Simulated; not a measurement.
# C2H6BFSSi: geometry optimisation from a Python script

A script is to give a geometry optimisation; the system is C2H6BFSSi.

Computed with an electronic-structure code through its Python package. Level of theory: PBE0/def2-SVP.

## (1) The structure

Bond lengths: B1–C2 1.579 Å, C2–C3 1.314 Å, C2–S4 1.779 Å, S4–Si5 2.191 Å, Si5–F6 1.705 Å, B1–H7 1.131 Å, B1–H8 1.193 Å, C3–H9 1.084 Å, C3–H10 1.097 Å, Si5–H11 1.436 Å, Si5–H12 1.444 Å. Angles (14 of 16 angles, heavy atoms first): B1–C2–C3 118.8°, B1–C2–S4 123.6°, C3–C2–S4 117.5°, C2–S4–Si5 92.9°, S4–Si5–F6 108.9°, C2–B1–H7 122.7°, C2–B1–H8 114.8°, C2–C3–H9 122.1°, C2–C3–H10 121.3°, S4–Si5–H11 107.1°, S4–Si5–H12 109.6°, F6–Si5–H11 109.9°, F6–Si5–H12 110.3°, H7–B1–H8 122.4°.

No structure file is read: the coordinates are typed or built in the script.

## (2) Script

opt_c2h6bfssi.py reads:

```python
"""Minimum-energy structure of C2H6BFSSi."""

import itertools
import warnings

import dft as az
from ase import Atoms
from ase.data import atomic_numbers, covalent_radii
import numpy as np

warnings.simplefilter("ignore", az.DeckWarning)

atoms = Atoms(["B", "C", "C", "S", "Si", "F", "H", "H", "H", "H", "H", "H"], positions=[
    (-0.3297, -1.6072, 1.0949),
    (0.4694, -0.2995, 0.7128),
    (1.6957, -0.4185, 0.2562),
    (-0.1695, 1.3457, 0.9346),
    (-1.0281, 1.4047, -1.0806),
    (-1.83, 2.8937, -1.2972),
    (0.0979, -2.6459, 0.9606),
    (-1.4455, -1.4185, 1.4722),
    (2.1916, -1.379, 0.1807),
    (2.3163, 0.4627, 0.0522),
    (0.0633, 1.2969, -2.007),
    (-1.9544, 0.3097, -1.2453),
])
system = az.Crystal.molecule_from_ase(atoms)

base = (
    system.calculation()
    .basis(gaussian="def2-SVP")
    .functional("PBE0")
)
symbols = [site.symbol for site in system.cartesian_sites]
start = np.array([site.position_ang for site in system.cartesian_sites], dtype=float)
def progress(event):
    if event["event"] == "relax_step":
        row = event["data"]
        print(f"step {row['step']:3d}  E = {row['lagrangian_ev']:.6f} eV  largest force component {row['allowed_force_max_ev_ang']:.4f} eV/A")


report = base.relax(force_tolerance=0.01, max_steps=100).session().plan().execute(on_event=progress).report
end = np.array(report["positions_ang"])

for key in ("converged", "free_energy_ev", "reference_energy_ev", "n_frozen", "n_occupied", "n_virtual"):
    print(f"{key:22s} {report[key]}")

# pairs closer than 1.2 times the sum of covalent radii, before or after
radius = [covalent_radii[atomic_numbers[s]] for s in symbols]
span = lambda where, i, j: np.linalg.norm(where[i] - where[j])
bonded = [(i, j) for i, j in itertools.combinations(range(len(symbols)), 2) if min(span(start, i, j), span(end, i, j)) < 1.2 * (radius[i] + radius[j])]
print("pair        before    after (A)")
for i, j in bonded:
    print(f"{symbols[i]}{i}-{symbols[j]}{j}".ljust(10), f"{span(start, i, j):8.4f} {span(end, i, j):8.4f}")
```

## (3) What the engine is handed

The package turns the script's settings into the engine's input:

```yaml
crystal:
  periodic: [false, false, false]
  atoms:
    - { symbol: B, position_ang: [-0.3297, -1.6072, 1.0949] }
    - { symbol: C, position_ang: [0.4694, -0.2995, 0.7128] }
    - { symbol: C, position_ang: [1.6957, -0.4185, 0.2562] }
    - { symbol: S, position_ang: [-0.1695, 1.3457, 0.9346] }
    - { symbol: Si, position_ang: [-1.0281, 1.4047, -1.0806] }
    - { symbol: F, position_ang: [-1.83, 2.8937, -1.2972] }
    - { symbol: H, position_ang: [0.0979, -2.6459, 0.9606] }
    - { symbol: H, position_ang: [-1.4455, -1.4185, 1.4722] }
    - { symbol: H, position_ang: [2.1916, -1.379, 0.1807] }
    - { symbol: H, position_ang: [2.3163, 0.4627, 0.0522] }
    - { symbol: H, position_ang: [0.0633, 1.2969, -2.007] }
    - { symbol: H, position_ang: [-1.9544, 0.3097, -1.2453] }
basis:
  gaussian:
    orbitals: def2-SVP
hamiltonian:
  xc: pbe0
relax:
  f_tol: 0.01
  max_steps: 100
```

## (4) The run

Run with:

```sh
$ python opt_c2h6bfssi.py
```

Standard output:

```text
step   1  E = -24254.784243 eV  largest force component 2.9525 eV/A
step   2  E = -24254.996279 eV  largest force component 1.5628 eV/A
step   3  E = -24255.141769 eV  largest force component 0.7648 eV/A
step   4  E = -24255.180151 eV  largest force component 0.2504 eV/A
step   5  E = -24255.186279 eV  largest force component 0.0605 eV/A
step   6  E = -24255.187928 eV  largest force component 0.0347 eV/A
step   7  E = -24255.188709 eV  largest force component 0.0311 eV/A
step   8  E = -24255.190880 eV  largest force component 0.0897 eV/A
step   9  E = -24255.191953 eV  largest force component 0.0980 eV/A
step  10  E = -24255.193273 eV  largest force component 0.1239 eV/A
step  11  E = -24255.194500 eV  largest force component 0.1313 eV/A
step  12  E = -24255.196594 eV  largest force component 0.1489 eV/A
step  13  E = -24255.198544 eV  largest force component 0.1858 eV/A
step  14  E = -24255.200407 eV  largest force component 0.2601 eV/A
step  15  E = -24255.202655 eV  largest force component 0.2607 eV/A
step  16  E = -24255.204828 eV  largest force component 0.3634 eV/A
step  17  E = -24255.208325 eV  largest force component 0.4355 eV/A
step  18  E = -24255.216290 eV  largest force component 0.4503 eV/A
step  19  E = -24255.225540 eV  largest force component 0.6224 eV/A
step  20  E = -24255.232404 eV  largest force component 0.7737 eV/A
step  21  E = -24255.262443 eV  largest force component 0.5669 eV/A
step  22  E = -24255.298106 eV  largest force component 0.2417 eV/A
step  23  E = -24255.310741 eV  largest force component 0.1869 eV/A
step  24  E = -24255.320020 eV  largest force component 0.1955 eV/A
step  25  E = -24255.321555 eV  largest force component 0.2497 eV/A
step  26  E = -24255.322279 eV  largest force component 0.1021 eV/A
step  27  E = -24255.327628 eV  largest force component 0.1113 eV/A
step  28  E = -24255.328317 eV  largest force component 0.0449 eV/A
step  29  E = -24255.328538 eV  largest force component 0.0176 eV/A
step  30  E = -24255.328595 eV  largest force component 0.0141 eV/A
step  31  E = -24255.328624 eV  largest force component 0.0028 eV/A
converged              True
free_energy_ev         -24255.328653649627
reference_energy_ev    -24255.328653649627
n_frozen               0
n_occupied             [31, 31]
n_virtual              [91, 91]
pair        before    after (A)
B0-C1        1.5794   1.5475
B0-H6        1.1313   1.2082
B0-H7        1.1929   1.2067
C1-C2        1.3139   1.3513
C1-S3        1.7788   1.7894
C2-H8        1.0836   1.0935
C2-H9        1.0969   1.0959
S3-Si4       2.1913   2.1279
Si4-F5       1.7050   1.6245
Si4-H10      1.4356   1.4856
Si4-H11      1.4437   1.4860
```

Wall time 3.4 min (1 thread of AMD EPYC 7B13 (Zen 3), shared host); peak memory 0.39 GiB.

## (5) What the engine kept of the run

From the engine's report, whether the script printed it or not:

| item | value |
| --- | --- |
| SCF cycles in all | 241 |
| orbitals | 122 |
| total energy (eV) | -24255.32865 |

## (6) The relaxation, step by step

Relaxation path:

| step | E - E(step 1) (eV) | largest force component (eV/Å) |
| --- | --- | --- |
| 1 | 0.0000 | 2.9525 |
| 2 | -0.2120 | 1.5628 |
| 3 | -0.3575 | 0.7648 |
| 4 | -0.3959 | 0.2504 |
| 5 | -0.4020 | 0.0605 |
| 6 | -0.4037 | 0.0347 |
| 7 | -0.4045 | 0.0311 |
| 8 | -0.4066 | 0.0897 |
| 9 | -0.4077 | 0.0980 |
| 10 | -0.4090 | 0.1239 |
| 11 | -0.4103 | 0.1313 |
| 12 | -0.4124 | 0.1489 |
| 13 | -0.4143 | 0.1858 |
| 14 | -0.4162 | 0.2601 |
| 15 | -0.4184 | 0.2607 |
| 16 | -0.4206 | 0.3634 |
| 17 | -0.4241 | 0.4355 |
| 18 | -0.4320 | 0.4503 |
| 19 | -0.4413 | 0.6224 |
| 20 | -0.4482 | 0.7737 |
| 21 | -0.4782 | 0.5669 |
| 22 | -0.5139 | 0.2417 |
| 23 | -0.5265 | 0.1869 |
| 24 | -0.5358 | 0.1955 |
| 25 | -0.5373 | 0.2497 |
| 26 | -0.5380 | 0.1021 |
| 27 | -0.5434 | 0.1113 |
| 28 | -0.5441 | 0.0449 |
| 29 | -0.5443 | 0.0176 |
| 30 | -0.5444 | 0.0141 |
| 31 | -0.5444 | 0.0028 |

Step 1 is the start.

Before: Bond lengths: B1–C2 1.579 Å, C2–C3 1.314 Å, C2–S4 1.779 Å, S4–Si5 2.191 Å, Si5–F6 1.705 Å, B1–H7 1.131 Å, B1–H8 1.193 Å, C3–H9 1.084 Å, C3–H10 1.097 Å, Si5–H11 1.436 Å, Si5–H12 1.444 Å. Angles (14 of 16 angles, heavy atoms first): B1–C2–C3 118.8°, B1–C2–S4 123.6°, C3–C2–S4 117.5°, C2–S4–Si5 92.9°, S4–Si5–F6 108.9°, C2–B1–H7 122.7°, C2–B1–H8 114.8°, C2–C3–H9 122.1°, C2–C3–H10 121.3°, S4–Si5–H11 107.1°, S4–Si5–H12 109.6°, F6–Si5–H11 109.9°, F6–Si5–H12 110.3°, H7–B1–H8 122.4°.

After: Bond lengths: B1–C2 1.548 Å, C2–C3 1.351 Å, C2–S4 1.789 Å, S4–Si5 2.128 Å, Si5–F6 1.624 Å, B1–H7 1.208 Å, B1–H8 1.207 Å, C3–H9 1.094 Å, C3–H10 1.096 Å, Si5–H11 1.486 Å, Si5–H12 1.486 Å. Angles (14 of 16 angles, heavy atoms first): B1–C2–C3 118.8°, B1–C2–S4 123.5°, C3–C2–S4 117.5°, C2–S4–Si5 103.6°, S4–Si5–F6 113.5°, C2–B1–H7 118.0°, C2–B1–H8 122.2°, C2–C3–H9 119.5°, C2–C3–H10 123.1°, S4–Si5–H11 103.9°, S4–Si5–H12 111.3°, F6–Si5–H11 107.5°, F6–Si5–H12 107.3°, H7–B1–H8 119.7°.

## (7) What came out

```
                    quantity           value
                total energy  -24255.3287 eV
               dipole moment          2.08 D
     moves of the relaxation              30
               energy gained        0.544 eV
last largest force component     0.0028 eV/Å
```

In words: After 30 moves the largest shift is 1.821 Å, of atom 6 (F). The end point is the stationary point reached from this start; no frequency run checks that it is a minimum, and the basis set is modest.
